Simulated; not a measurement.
Run this with the DFT code, driven from Python and show what comes out.

The script, `run_transition.py`:
```python
"""Enthalpies of two structures of RbBi under pressure."""

import dft
import numpy as np


def cuau(A, B, a):
    return (
        dft.Lattice.from_parameters(a, a, 1.35 * a, alpha=90, beta=90, gamma=90)
        .space_group(123)
        .atom(A, [0, 0, 0])
        .atom(B, [0.5, 0.5, 0.5])
    )


def rocksalt(first, second, a):
    return dft.Crystal.rocksalt(first, second, a=a)


def ground_state(name, crystal, pressure=0.0):
    calc = (
        crystal.calculation()
        .functional(dft.Functional.PBE)
        .basis(520)
        .kpoints(spacing=0.33)
        .occupations("fermi_dirac", width=0.1)
    )
    calc = calc.relax(force_tolerance=0.01, max_steps=60, cell=True, pressure=pressure)
    return calc.run(threads=1)


def volume_per_atom(outcome):
    return abs(np.linalg.det(outcome.lattice.cell_ang)) / len(outcome.lattice.sites)

phases = {}
phases["CuAu"] = cuau("Rb", "Bi", 3.97)
phases["rocksalt"] = rocksalt("Rb", "Bi", 6.97)

# enthalpy per atom at each pressure
pressures = [0, 15, 30, 45]
enthalpy, volume = {name: [] for name in phases}, {name: [] for name in phases}
for p in pressures:
    for name, crystal in phases.items():
        o = ground_state(name, crystal, pressure=p)
        volume[name].append(volume_per_atom(o))
        enthalpy[name].append(o.report["energy_sigma0_ev"] / len(o.lattice.sites) + p * volume[name][-1] / 160.21766)
gap = np.array(enthalpy["rocksalt"]) - np.array(enthalpy["CuAu"])
rows = [(p, va, vb, 1000 * d) for p, va, vb, d in zip(pressures, volume["CuAu"], volume["rocksalt"], gap)]
print("| P (GPa) | V CuAu (A^3/atom) | V rocksalt (A^3/atom) | H(rocksalt) - H(CuAu) (meV/atom) |")
print("| --- | --- | --- | --- |")
for row in rows:
    print(f"| {row[0]:d} | {row[1]:.3f} | {row[2]:.3f} | {row[3]:+.1f} |")
crossings = [p0 - g0 * (p1 - p0) / (g1 - g0) for p0, p1, g0, g1 in zip(pressures, pressures[1:], gap, gap[1:]) if g0 * g1 < 0]
print("crossing near", [round(float(p), 1) for p in crossings], "GPa") if crossings else print("no crossing in this range")
```

```console
$ python run_transition.py
| P (GPa) | V CuAu (A^3/atom) | V rocksalt (A^3/atom) | H(rocksalt) - H(CuAu) (meV/atom) |
| --- | --- | --- | --- |
| 0 | 38.767 | 54.442 | +559.1 |
| 15 | 27.126 | 32.232 | +1278.6 |
| 30 | 23.456 | 26.946 | +1669.3 |
| 45 | 21.331 | 24.013 | +1953.7 |
no crossing in this range
```

At a fixed pressure a relaxation lowers the enthalpy F + PV, while F alone can rise. For the metals among these phases the mesh is modest: differences between phases can be off by up to 40 meV an atom. Spin-orbit coupling, which matters for elements this heavy, is left out. Only these two structures are compared, at zero temperature and with their symmetry kept; either may be hypothetical, and another phase may be lower than both. Differences under about 40 meV an atom lie within the error of mesh and functional. The cells are prototypes set up for this calculation and needn't exist. The whole script took 95 s on 1 thread of Arm Neoverse V1, on a shared host, peak memory 0.45 GiB.
